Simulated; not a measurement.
# Mg5Al3: from a guess to a relaxed structure, part 2 of 2

Aim: relax a trial structure of Mg5Al3 and see where it ends.

DFT PBE, scalar-relativistic, plane waves, PAW.

## Step 4: Final relaxation

The end of the coarse run is made exact in the group found at a tolerance of 0.06 Å and reduced to its primitive cell.

File input.yaml:

```yaml
crystal:
  lattice:
    - [0.0, 5.9784380151, 5.9784380151]
    - [5.9784380151, 0.0, 5.9784380151]
    - [5.9784380151, 5.9784380151, 0.0]
  atoms:
    - { symbol: Mg, position: [0.5, 0.5, 0.5] }
    - { symbol: Mg, position: [0.1249960634, 0.6250118097, 0.1249960634] }
    - { symbol: Mg, position: [0.1249960634, 0.1249960634, 0.1249960634] }
    - { symbol: Mg, position: [0.6250118097, 0.1249960634, 0.1249960634] }
    - { symbol: Mg, position: [0.1249960634, 0.1249960634, 0.6250118097] }
    - { symbol: Al, position: [0.0, 0.0, 0.0] }
    - { symbol: Al, position: [0.25, 0.25, 0.25] }
    - { symbol: Al, position: [0.75, 0.75, 0.75] }
basis:
  ecutwfc: 420
kpoints:
  mp_grid: { grid: [6, 6, 6] }
hamiltonian:
  xc: pbe
scf:
  occupations: { method: gaussian, width: 0.1 }
output:
  forces: true
  stress: true
  eigenvalues: true
  write_density: true
  write_potential: true
  elf: true
  volumetric_format: npy
relax:
  adjacent_minimum: "off"
  f_tol: 0.01
  max_steps: 80
  cell: { stress_tol: 0.05 }
```

The run is started by

```bash
dft run input.yaml --threads 1 --pin off --max-ram 2560MiB --backend cpu --events-out ev --progress --plain --runs-dir out
```

Standard output:

```text
Warning: RAYON_NUM_THREADS=1 ignored (pool sized by the plan → 1); use --threads N
Engine: dft, x86_64-unknown-linux-gnu
Pseudopotentials: kind: paw
Pseudopotential: Mg, paw, valence charge 10, recommended cutoff 420 eV (normal), Mg.paw
Pseudopotential: Al, paw, valence charge 3, recommended cutoff 420 eV (normal), Al.paw
Functional definition: PBE
  parameter kappa = 0.804
  parameter beta = 0.06672455060314922
  exchange = pbe_x(kappa = kappa, mu = beta*pi^2/3)
  correlation = pbe_c(beta = beta)
Crystal: 8 atoms, lattice volume = 427.359 Å³
Basis set: ecut = 420 eV, 8363 PW (Γ), exchange–correlation on 120×120×120 points (8 copies of the dense FFT grid, shifted against one another)
Bands: 38, of which v1, the nominal top of the filled ones, is band 30 counted from 1 (29 counted from 0)
Symmetry: 24 space group operations
Space group: F-43m (ITA 216), of the structure as read, at distance tolerance 7.5e-5 Å
k-points: 16 of 216 (time reversal used)
Non-local potential: Mg, projectors of the file, l = 0: 3, l = 1: 2, l = 2: 1
Non-local potential: Al, projectors of the file, l = 0: 2, l = 1: 2, l = 2: 1
PAW form: soft (Blöchl's): semilocal exchange-correlation on the pseudo side does not see the compensation charge
PAW one-centre angular grid: Mg, 110 points (default); XC on 64 Gauss nodes
PAW one-centre angular grid: Al, 110 points (default); XC on 64 Gauss nodes
Initial density: superposition of atomic densities (neutral atoms: chi_scale 0, normalization atom), corrected by the library's trained network
Initial wavefunctions: pseudopotential atomic-orbital guess
Functional: x = pbe(κ = 0.804, μ = 0.2195149727645171), c = pbe(β = 0.06672455060314922)
SCF iter   1: F=—  HF=-11222.516235 eV  |F-HF|=—  |Δ(HF+E_count)|=         —  Δρ=5.56e-3  dr2=1.08e0  ethr=1.77e-3  ⟨swp⟩=8.4  Hψ=2861  notcnv=0
preconditioner: auto → Kerker (q_TF=auto, 1.961 Å⁻¹)  [metal: Δε(μ)=0.044 eV  Ē_g=3.913 eV  σ=0.100 eV  W_gap=0.23  n_scr=58 (ndim 8)  ℏωp=7.8 eV  f_vac=0.009  D(μ)=5.88/eV (n_scr^D=26)]
SCF iter   2: F=—  HF=-11222.359493 eV  |F-HF|=—  |Δ(HF+E_count)|=   1.57e-1  Δρ=3.62e-3  dr2=4.74e-1  ethr=1.77e-3  ⟨swp⟩=1.6  Hψ=749  notcnv=0  defer=1
SCF iter   3: F=—  HF=-11222.278024 eV  |F-HF|=—  |Δ(HF+E_count)|=   8.15e-2  Δρ=1.62e-3  dr2=4.67e-2  ethr=8.04e-4  ⟨swp⟩=3.0  Hψ=877  notcnv=0  defer=9
SCF iter   4: F=—  HF=-11222.279735 eV  |F-HF|=—  |Δ(HF+E_count)|=   1.71e-3  Δρ=9.89e-4  dr2=3.59e-2  ethr=7.92e-5  ⟨swp⟩=2.2  Hψ=827  notcnv=0  defer=28
SCF iter   5: F=—  HF=-11222.276336 eV  |F-HF|=—  |Δ(HF+E_count)|=   3.40e-3  Δρ=4.09e-4  dr2=5.69e-3  ethr=6.08e-5  ⟨swp⟩=1.9  Hψ=594  notcnv=0  defer=28
SCF iter   6: F=—  HF=-11222.275926 eV  |F-HF|=—  |Δ(HF+E_count)|=   4.11e-4  Δρ=9.68e-5  dr2=1.79e-4  ethr=9.64e-6  ⟨swp⟩=2.0  Hψ=643  notcnv=0  defer=28
SCF iter   7: F=—  HF=-11222.275976 eV  |F-HF|=—  |Δ(HF+E_count)|=   5.04e-5  Δρ=3.45e-5  dr2=3.33e-5  ethr=3.04e-7  ⟨swp⟩=2.0  Hψ=707  notcnv=0  defer=28
SCF iter   8: F=—  HF=-11222.276073 eV  |F-HF|=—  |Δ(HF+E_count)|=   9.67e-5  Δρ=8.76e-6  dr2=1.91e-6  ethr=5.64e-8  ⟨swp⟩=2.0  Hψ=711  notcnv=0  defer=28
SCF iter   9: F=—  HF=-11222.276073 eV  |F-HF|=—  |Δ(HF+E_count)|=   2.71e-7  Δρ=3.07e-6  dr2=1.75e-7  ethr=3.24e-9  ⟨swp⟩=2.0  Hψ=720  notcnv=0  defer=28
SCF iter  10: F=—  HF=-11222.276073 eV  |F-HF|=—  |Δ(HF+E_count)|=   8.75e-8  Δρ=1.80e-6  dr2=1.07e-7  ethr=1.69e-10  ⟨swp⟩=17.4  Hψ=4043  notcnv=0
SCF iter  11: F=-11222.276073 eV  HF=-11222.276073 eV  |F-HF|=1.82e-10  |Δ(HF+E_count)|=   4.64e-9  Δρ=4.34e-7  dr2=2.98e-9  ethr=1.69e-10  ⟨swp⟩=8.1  Hψ=2892  notcnv=0
SCF 1 converged in 11 iterations: F = -11222.276073 eV  dr2 = 2.98e-9
relax step   1: F+E_penalty+E_count = -11222.27607306 eV  Δ(F+E_penalty+E_count) = +0.000e0 eV  max|allowed force component| = 2.103e-3 eV/Å  Δτ_max = 0.0000 Å  P = +0.152 GPa  Ω = 427.359 Å³  (11 SCF iters, dr2 threshold 1.00e-7 eV, accepted)
Crystal: 8 atoms, lattice volume = 429.470 Å³
Basis set: ecut = 420 eV, 8393 PW (Γ), exchange–correlation on 120×120×120 points (8 copies of the dense FFT grid, shifted against one another)
Initial density: handed on by an earlier stage of this run
Initial wavefunctions: those handed on with the density
iter 1 solved again at ethr=1.42e-6 eV; its pass at ethr=3.10e-3 eV (dr2=8.37e-4 eV) is discarded
SCF iter   1: F=—  HF=-11222.277714 eV  |F-HF|=—  |Δ(HF+E_count)|=         —  Δρ=1.65e-4  dr2=8.39e-4  ethr=1.42e-6  ⟨swp⟩=2.1  Hψ=2807  notcnv=0
preconditioner: auto → Kerker (q_TF=auto, 1.960 Å⁻¹)  [metal: Δε(μ)=0.107 eV  Ē_g=3.769 eV  σ=0.100 eV  W_gap=0.45  n_scr=58 (ndim 8)  ℏωp=7.8 eV  f_vac=0.000  D(μ)=4.52/eV (n_scr^D=14)]
SCF iter   2: F=—  HF=-11222.277610 eV  |F-HF|=—  |Δ(HF+E_count)|=   1.04e-4  Δρ=5.92e-5  dr2=1.08e-4  ethr=1.42e-6  ⟨swp⟩=1.0  Hψ=608  notcnv=0
SCF iter   3: F=—  HF=-11222.277598 eV  |F-HF|=—  |Δ(HF+E_count)|=   1.24e-5  Δρ=2.17e-5  dr2=1.30e-5  ethr=1.84e-7  ⟨swp⟩=1.2  Hψ=612  notcnv=0
SCF iter   4: F=—  HF=-11222.277688 eV  |F-HF|=—  |Δ(HF+E_count)|=   9.03e-5  Δρ=8.05e-6  dr2=1.23e-6  ethr=2.21e-8  ⟨swp⟩=2.0  Hψ=716  notcnv=0
SCF iter   5: F=—  HF=-11222.277688 eV  |F-HF|=—  |Δ(HF+E_count)|=   8.51e-8  Δρ=3.54e-6  dr2=1.84e-7  ethr=2.08e-9  ⟨swp⟩=2.0  Hψ=694  notcnv=0
SCF iter   6: F=-11222.277688 eV  HF=-11222.277688 eV  |F-HF|=1.44e-8  |Δ(HF+E_count)|=   9.06e-8  Δρ=1.76e-6  dr2=3.08e-8  ethr=9.73e-11  ⟨swp⟩=11.1  Hψ=4008  notcnv=0
SCF 2 converged in 6 iterations: F = -11222.277688 eV  dr2 = 3.08e-8
relax step   2: F+E_penalty+E_count = -11222.27768813 eV  Δ(F+E_penalty+E_count) = -1.615e-3 eV  max|allowed force component| = 3.583e-4 eV/Å  Δτ_max = 0.0005 Å  P = +0.106 GPa  Ω = 429.470 Å³  energy of the carried Pulay correction = -8.371e-5 eV  (6 SCF iters, dr2 threshold 5.74e-8 eV, accepted)
Crystal: 8 atoms, lattice volume = 435.015 Å³
Basis set: ecut = 420 eV, 8441 PW (Γ), exchange–correlation on 120×120×120 points (8 copies of the dense FFT grid, shifted against one another)
iter 1 solved again at ethr=1.24e-5 eV; its pass at ethr=3.10e-3 eV (dr2=7.30e-3 eV) is discarded
SCF iter   1: F=—  HF=-11222.278858 eV  |F-HF|=—  |Δ(HF+E_count)|=         —  Δρ=4.96e-4  dr2=7.13e-3  ethr=1.24e-5  ⟨swp⟩=1.9  Hψ=2825  notcnv=0
preconditioner: auto → Kerker (q_TF=auto, 1.956 Å⁻¹)  [metal: Δε(μ)=0.109 eV  Ē_g=3.746 eV  σ=0.100 eV  W_gap=0.46  n_scr=58 (ndim 8)  ℏωp=7.8 eV  f_vac=0.000  D(μ)=4.57/eV (n_scr^D=14)]
SCF iter   2: F=—  HF=-11222.277942 eV  |F-HF|=—  |Δ(HF+E_count)|=   9.16e-4  Δρ=1.85e-4  dr2=8.93e-4  ethr=1.21e-5  ⟨swp⟩=1.0  Hψ=608  notcnv=0
SCF iter   3: F=—  HF=-11222.277830 eV  |F-HF|=—  |Δ(HF+E_count)|=   1.12e-4  Δρ=6.57e-5  dr2=9.57e-5  ethr=1.51e-6  ⟨swp⟩=1.9  Hψ=646  notcnv=0
SCF iter   4: F=—  HF=-11222.277853 eV  |F-HF|=—  |Δ(HF+E_count)|=   2.27e-5  Δρ=2.09e-5  dr2=1.05e-5  ethr=1.62e-7  ⟨swp⟩=2.0  Hψ=709  notcnv=0
SCF iter   5: F=—  HF=-11222.277913 eV  |F-HF|=—  |Δ(HF+E_count)|=   6.06e-5  Δρ=9.96e-6  dr2=1.68e-6  ethr=1.77e-8  ⟨swp⟩=2.0  Hψ=705  notcnv=0
SCF iter   6: F=—  HF=-11222.277914 eV  |F-HF|=—  |Δ(HF+E_count)|=   9.32e-7  Δρ=4.19e-6  dr2=2.25e-7  ethr=2.84e-9  ⟨swp⟩=2.0  Hψ=747  notcnv=0
SCF iter   7: F=-11222.277915 eV  HF=-11222.277915 eV  |F-HF|=8.12e-9  |Δ(HF+E_count)|=   2.38e-7  Δρ=1.44e-6  dr2=1.86e-8  ethr=4.78e-11  ⟨swp⟩=9.0  Hψ=3901  notcnv=0
SCF 3 converged in 7 iterations: F = -11222.277915 eV  dr2 = 1.86e-8
relax step   3: F+E_penalty+E_count = -11222.27791468 eV  Δ(F+E_penalty+E_count) = -2.265e-4 eV  max|allowed force component| = 4.203e-2 eV/Å  Δτ_max = 0.0086 Å  P = -0.007 GPa  Ω = 435.015 Å³  energy of the carried Pulay correction = -3.017e-4 eV  (7 SCF iters, dr2 threshold 2.82e-8 eV, accepted)
Crystal: 8 atoms, lattice volume = 434.662 Å³
iter 1 solved again at ethr=1.51e-6 eV; its pass at ethr=3.10e-3 eV (dr2=8.93e-4 eV) is discarded
SCF iter   1: F=—  HF=-11222.279243 eV  |F-HF|=—  |Δ(HF+E_count)|=         —  Δρ=2.24e-4  dr2=9.29e-4  ethr=1.51e-6  ⟨swp⟩=2.2  Hψ=2674  notcnv=0
preconditioner: auto → Kerker (q_TF=auto, 1.956 Å⁻¹)  [metal: Δε(μ)=0.106 eV  Ē_g=3.757 eV  σ=0.100 eV  W_gap=0.45  n_scr=58 (ndim 8)  ℏωp=7.8 eV  f_vac=0.000  D(μ)=4.65/eV (n_scr^D=14)]
SCF iter   2: F=—  HF=-11222.279097 eV  |F-HF|=—  |Δ(HF+E_count)|=   1.45e-4  Δρ=1.05e-4  dr2=1.67e-4  ethr=1.51e-6  ⟨swp⟩=1.9  Hψ=663  notcnv=0
SCF iter   3: F=—  HF=-11222.279072 eV  |F-HF|=—  |Δ(HF+E_count)|=   2.54e-5  Δρ=2.48e-5  dr2=4.53e-6  ethr=2.82e-7  ⟨swp⟩=2.0  Hψ=727  notcnv=0
SCF iter   4: F=—  HF=-11222.279172 eV  |F-HF|=—  |Δ(HF+E_count)|=   1.00e-4  Δρ=5.51e-6  dr2=3.68e-7  ethr=7.69e-9  ⟨swp⟩=2.0  Hψ=768  notcnv=0
SCF iter   5: F=-11222.279172 eV  HF=-11222.279173 eV  |F-HF|=4.80e-9  |Δ(HF+E_count)|=   7.29e-8  Δρ=1.94e-6  dr2=7.65e-8  ethr=1.87e-10  ⟨swp⟩=11.1  Hψ=3719  notcnv=0
SCF 4 converged in 5 iterations: F = -11222.279172 eV  dr2 = 7.65e-8
relax step   4: F+E_penalty+E_count = -11222.27917250 eV  Δ(F+E_penalty+E_count) = -1.258e-3 eV  max|allowed force component| = 4.971e-4 eV/Å  Δτ_max = 0.0083 Å  P = -0.001 GPa  Ω = 434.662 Å³  energy of the carried Pulay correction = -2.879e-4 eV  (5 SCF iters, dr2 threshold 1.10e-7 eV, accepted)
Initial wavefunctions: pseudopotential atomic-orbital guess (no wavefunctions were taken with the density)
iter 1 solved again at ethr=1.56e-6 eV; its pass at ethr=3.10e-3 eV (dr2=9.19e-4 eV) is discarded
SCF iter   1: F=—  HF=-11222.279215 eV  |F-HF|=—  |Δ(HF+E_count)|=         —  Δρ=2.23e-5  dr2=1.60e-7  ethr=1.56e-6  ⟨swp⟩=3.0  Hψ=3947  notcnv=0
eigensolver tolerance schedule: the retry pair's looser diagonalisation over-reported the residual by 5746.04 of it (diagonalisation noise at an unbounded share of the residual, at the tolerance the schedule requests for it); recorded, not acted on — ethr = c·dr2/N_el stays at c = 1.0e-1
preconditioner: auto → Kerker (q_TF=auto, 1.956 Å⁻¹)  [metal: Δε(μ)=0.106 eV  Ē_g=3.756 eV  σ=0.100 eV  W_gap=0.45  n_scr=58 (ndim 8)  ℏωp=7.8 eV  f_vac=0.000  D(μ)=4.65/eV (n_scr^D=14)]
SCF iter   2: F=—  HF=-11222.279444 eV  |F-HF|=—  |Δ(HF+E_count)|=   2.29e-4  Δρ=1.13e-5  dr2=5.44e-8  ethr=2.71e-10  ⟨swp⟩=3.0  Hψ=1088  notcnv=0
SCF iter   3: F=—  HF=-11222.279488 eV  |F-HF|=—  |Δ(HF+E_count)|=   4.39e-5  Δρ=1.05e-6  dr2=1.20e-8  ethr=9.21e-11  ⟨swp⟩=2.0  Hψ=761  notcnv=0
SCF iter   4: F=—  HF=-11222.279488 eV  |F-HF|=—  |Δ(HF+E_count)|=   3.06e-8  Δρ=6.61e-7  dr2=2.85e-9  ethr=2.03e-11  ⟨swp⟩=2.1  Hψ=799  notcnv=0
SCF iter   5: F=—  HF=-11222.279488 eV  |F-HF|=—  |Δ(HF+E_count)|=   7.62e-8  Δρ=2.62e-7  dr2=2.88e-10  ethr=4.83e-12  ⟨swp⟩=2.1  Hψ=1074  notcnv=0
SCF iter   6: F=-11222.279488 eV  HF=-11222.279488 eV  |F-HF|=6.18e-11  |Δ(HF+E_count)|=   4.78e-9  Δρ=6.08e-8  dr2=3.25e-11  ethr=1.00e-12  ⟨swp⟩=9.1  Hψ=2824  notcnv=0
SCF 5 converged in 6 iterations: F = -11222.279488 eV  dr2 = 3.25e-11
relax step   5: F+E_penalty+E_count = -11222.27948833 eV  Δ(F+E_penalty+E_count) = -3.158e-4 eV  max|allowed force component| = 5.254e-4 eV/Å  Δτ_max = 0.0000 Å  P = +0.000 GPa  Ω = 434.662 Å³  stress off target by 2.33e-4 GPa  SCF on the basis re-selected at this cell (its energy is not comparable with the rows above)  (6 SCF iters)
basis re-selected at this cell: Δ(F+E_penalty+E_count) = -3.158e-4 eV, ΔP = +0.001 GPa vs the last step (what re-selecting the basis moved, of the pressure what is left beyond the Pulay correction that the steps carried, after the strain that the cell walked since its last selection, with what the two solves' SCF thresholds leave and, on support functions, any second-order correction that the steps lacked; it is no measure of the basis error at this ecutwfc). This SCF's stress stands 2.33e-4 GPa from its target on what of the cell is left free (relax.cell.stress_tol is 5.00e-2 GPa) and its largest allowed force component is 5.25e-4 eV/Å (relax.f_tol is 1.00e-2 eV/Å): within both
SCF converged after 6 iterations
Free energy (F): -11222.279488 eV
Harris-Foulkes:  -11222.279488 eV  (|F-HF|=6.18e-11)
Internal energy: -11222.256230 eV  (E = F + TS)
E sigma→0 (E₀):  -11222.267859 eV
Entropy (-TS):   -0.023258 eV (-2.907 meV/atom)
Fermi energy:    0.280275 eV
--- Per-component energies (eV) ---
  E_band       = -2077.989849
  E_kinetic    = 420.728720
  E_local      = -10714.895942  (includes V_loc(G=0)·N_el)
  E_nonlocal   = 517.878087
  E_hartree    = 4052.518621
  E_xc         = -244.666832
  E_vxc        = -247.695038  (∫ρ·V_xc dr)
  E_paw        = -2867.888042  (= ΣΔE_a)
  E_vpaw       = -159.042918  (= ΣTr[D̂ρ^β])
  E_aug_tail   = -0.000021  (compensation charges beyond the density's cutoff)
  E_ewald      = -2385.930819
  E_smearing   = -0.023258  (= −TS)
  E_closure    = 0.000000  (closes the sum)
  Σ components = -11222.279488   (vs F -11222.279488, Δ=0.00e0)
--- Forces (eV/Å), atoms counted from 1 ---
  atom   1  Mg     0.00000000    -0.00000000    -0.00000000
  atom   2  Mg     0.00052539    -0.00052539     0.00052539
  atom   3  Mg    -0.00052539    -0.00052539    -0.00052539
  atom   4  Mg    -0.00052539     0.00052539     0.00052539
  atom   5  Mg     0.00052539     0.00052539    -0.00052539
  atom   6  Al     0.00000000    -0.00000000    -0.00000000
  atom   7  Al    -0.00000000     0.00000000     0.00000000
  atom   8  Al    -0.00000000     0.00000000     0.00000000
  max |Σ_I F_I| component: 4.70e-17 eV/Å
--- Stress (GPa, compression-positive) ---
        0.000233      -0.000000      -0.000000
       -0.000000       0.000233       0.000000
       -0.000000       0.000000       0.000233
  P = ⅓ Tr σ = 0.0002 GPa (0.002 kbar)
--- Band table (eV; the first three rows and the last of 16) ---
  k-point 0: bands = ["-76.2981", "-75.7977", "-75.7977", "-75.7977", "-75.7977", "-43.0632", "-43.0632", "-43.0632", "-42.5823", "-42.5823", "-42.5823", "-42.5823", "-42.5823", "-42.5821", "-42.5821", "-42.5821", "-42.5060", "-42.5053", "-42.5053", "-42.5053", "-5.2374", "-4.2829", "-4.0932", "-1.5095", "-1.5095", "-1.5095", "-0.8914", "-0.3503", "-0.3503", "-0.3503", "0.8014", "0.8014", "0.8014", "1.7268", "1.7268", "2.4575", "2.4575", "2.4575"]
  k-point 1: bands = ["-76.2981", "-75.7977", "-75.7977", "-75.7977", "-75.7977", "-43.0632", "-43.0632", "-43.0632", "-42.5823", "-42.5823", "-42.5823", "-42.5822", "-42.5822", "-42.5821", "-42.5821", "-42.5821", "-42.5060", "-42.5053", "-42.5053", "-42.5053", "-5.1907", "-4.3096", "-4.1576", "-1.5426", "-1.5426", "-1.5007", "-0.9658", "-0.2830", "-0.2830", "-0.1283", "0.7271", "0.7271", "0.8869", "1.8865", "1.8865", "1.9856", "2.5193", "2.5193"]
  k-point 2: bands = ["-76.2981", "-75.7977", "-75.7977", "-75.7977", "-75.7977", "-43.0632", "-43.0632", "-43.0632", "-42.5823", "-42.5823", "-42.5823", "-42.5822", "-42.5822", "-42.5821", "-42.5821", "-42.5821", "-42.5059", "-42.5054", "-42.5053", "-42.5053", "-5.0688", "-4.4267", "-4.2483", "-1.5997", "-1.5997", "-1.5530", "-0.8479", "-0.1858", "-0.1858", "0.1114", "0.7202", "0.7202", "0.7983", "1.9447", "1.9447", "2.2220", "2.8127", "2.8127"]
  k-point 15: bands = ["-76.2981", "-75.7977", "-75.7977", "-75.7977", "-75.7977", "-43.0632", "-43.0632", "-43.0632", "-42.5823", "-42.5823", "-42.5822", "-42.5822", "-42.5822", "-42.5822", "-42.5821", "-42.5821", "-42.5056", "-42.5056", "-42.5053", "-42.5053", "-4.7516", "-4.7200", "-4.3581", "-1.9227", "-1.7195", "-1.1063", "-0.8421", "-0.5821", "0.3957", "0.4125", "0.8079", "0.8316", "1.0328", "1.8364", "2.0708", "2.4049", "2.7078", "2.8336"]
--- Relaxed structure (4 steps of the walk, 4 accepted, 1 SCFs on fresh bases) ---
  F+E_penalty+E_count = -11222.27948833 eV   max|allowed force component| = 5.254e-4 eV/Å   (the final SCF, on the basis selected at the relaxed cell)
  cell:  # Å, volume = 434.6621 Å³
    - [3.3938951715368235e-34, 6.0122992691475945, 6.0122992691475945]
    - [6.0122992691475945, -9.89901157860496e-34, 6.0122992691475945]
    - [6.0122992691475945, 6.0122992691475945, -1.9932171694593057e-34]
  atoms:
    - { symbol: Mg, position: [0.5, 0.5, 0.5] }
    - { symbol: Mg, position: [0.12498562963670279, 0.6250431110898917, 0.12498562963670284] }
    - { symbol: Mg, position: [0.1249856296367028, 0.1249856296367028, 0.1249856296367028] }
    - { symbol: Mg, position: [0.6250431110898917, 0.12498562963670279, 0.12498562963670284] }
    - { symbol: Mg, position: [0.1249856296367028, 0.1249856296367028, 0.6250431110898917] }
    - { symbol: Al, position: [4.4099162474142704e-18, 4.354377172745427e-18, 4.30223844958692e-18] }
    - { symbol: Al, position: [0.25, 0.25, 0.25] }
    - { symbol: Al, position: [0.7500000000000001, 0.7500000000000001, 0.7500000000000001] }
```

Run time: 72 s. Hardware: 1 thread of AMD EPYC 7B13 (Zen 3), shared host; peak memory 0.69 GiB.

Relaxation path:

| step | E - E(step 1) (eV/cell) | largest force component (eV/Å) | pressure (GPa) | volume (Å³) |
| --- | --- | --- | --- | --- |
| 1 | 0.0000 | 0.0021 | 0.15 | 427.36 |
| 2 | -0.0016 | 0.0004 | 0.11 | 429.47 |
| 3 | -0.0018 | 0.0420 | -0.01 | 435.01 |
| 4 | -0.0031 | 0.0005 | 0.00 | 434.66 |
| 5 | -0.0034 | 0.0005 | 0.00 | 434.66 |

Step 1 is the start. Step 5 repeats the geometry before it on a plane-wave basis chosen anew for that cell, so its energy need not be comparable with the rows above.

Lengths and angles in the start's conventional setting:

|  | before | after | change |
| --- | --- | --- | --- |
| a (Å) | 11.957 | 12.025 | +0.6 % |
| b (Å) | 11.957 | 12.025 | +0.6 % |
| c (Å) | 11.957 | 12.025 | +0.6 % |
| volume (Å³/atom) | 53.42 | 54.33 | +1.7 % |
| shortest distance (Å) | 2.589 | 2.603 | +0.6 % |
| space group (0.01 Å) | F-43m | F-43m | same |

The run keeps the 24 symmetry operations of the start, so it could not have lowered the symmetry.

Axes a, b and c in the maps are those of this run's conventional cell (a, b, c = 12.025, 12.025, 12.025 Å).

Density in a lattice plane of the grid's cell (edges 12.02 and 12.02 Å, at 0.000 of the third edge), which holds Mg and Al.

Ten even steps from ' ' (0.01 e/Å³) to '@' (28.55 e/Å³):
```
                                                
                                                
                                                
                                                
                                                
                                                
                                                
                                                
                                                
@@..                                          ..
                                                
                                                
                                                
                                                
                                                
                                                
                                                
                                                
                                                
                      ..@@..                    
```
Columns run along the first of these edges and rows up along the second, over one cell in 24 and 20 even steps from the bottom left corner. Atoms in the plane (fractional): Mg at (0.00, 0.50), Mg at (0.50, 0.00), Al at (0.00, 0.00), Al at (0.50, 0.50).

ELF in the same plane.

Values, 12 rows by 12 columns:
```
0.74 0.82 0.56 0.09 0.17 0.83 0.08 0.84 0.17 0.09 0.56 0.82
0.55 0.56 0.33 0.11 0.04 0.17 0.45 0.17 0.04 0.11 0.33 0.56
0.07 0.09 0.11 0.10 0.11 0.09 0.07 0.09 0.11 0.10 0.11 0.09
0.45 0.17 0.04 0.11 0.33 0.56 0.56 0.56 0.33 0.11 0.04 0.17
0.08 0.83 0.17 0.09 0.56 0.82 0.74 0.81 0.56 0.09 0.17 0.84
0.17 0.08 0.45 0.07 0.55 0.74 0.52 0.74 0.56 0.07 0.45 0.08
0.08 0.84 0.17 0.09 0.56 0.82 0.74 0.82 0.56 0.09 0.17 0.83
0.45 0.17 0.04 0.11 0.33 0.56 0.55 0.56 0.33 0.11 0.04 0.17
0.07 0.09 0.11 0.10 0.11 0.09 0.07 0.09 0.11 0.10 0.11 0.09
0.56 0.56 0.33 0.11 0.04 0.17 0.45 0.17 0.04 0.11 0.33 0.56
0.74 0.81 0.56 0.09 0.17 0.84 0.08 0.83 0.17 0.09 0.56 0.82
0.52 0.74 0.56 0.07 0.45 0.08 0.17 0.08 0.45 0.07 0.55 0.74
```
Columns run along the first of these edges and rows up along the second, over one cell in 12 and 12 even steps from the bottom left corner. Atoms in the plane (fractional): Mg at (0.00, 0.50), Mg at (0.50, 0.00), Al at (0.00, 0.00), Al at (0.50, 0.50).

Both are smooth fields of the valence electrons: close to the nuclei they are not physical.

Outside the cores ELF peaks at 0.97 in the shell around Al, 1.0 Å from Al; 0.97 beside Al, off the lines to its neighbours, 1.1 Å from Al; 0.91 beside Mg, off the lines to its neighbours, 1.6 Å from Mg.

## Step 5: Outcome

What follows sums up all 2 parts. Changes of volume or cell count from the first structure of part 1.

| quantity | value |
| --- | --- |
| symmetry at the end (tolerance 0.05 Å) | space group F-43m (No. 216) |
| conventional cell | a = 12.025 Å, b = 12.025 Å, c = 12.025 Å, α = 90.00°, β = 90.00°, γ = 90.00° |
| volume | 54.33 Å³/atom |
| energy over the elements | +1.16 eV/atom |
| gap on the mesh | none (metal) |

What this shows: The space group F-43m (No. 216) is kept, and the volume per atom grows by 185.9 % from the first guess. The formation energy is positive, so the separate elements lie lower. No finished test with a distortion of lower symmetry is shown, so the end may be a saddle point.
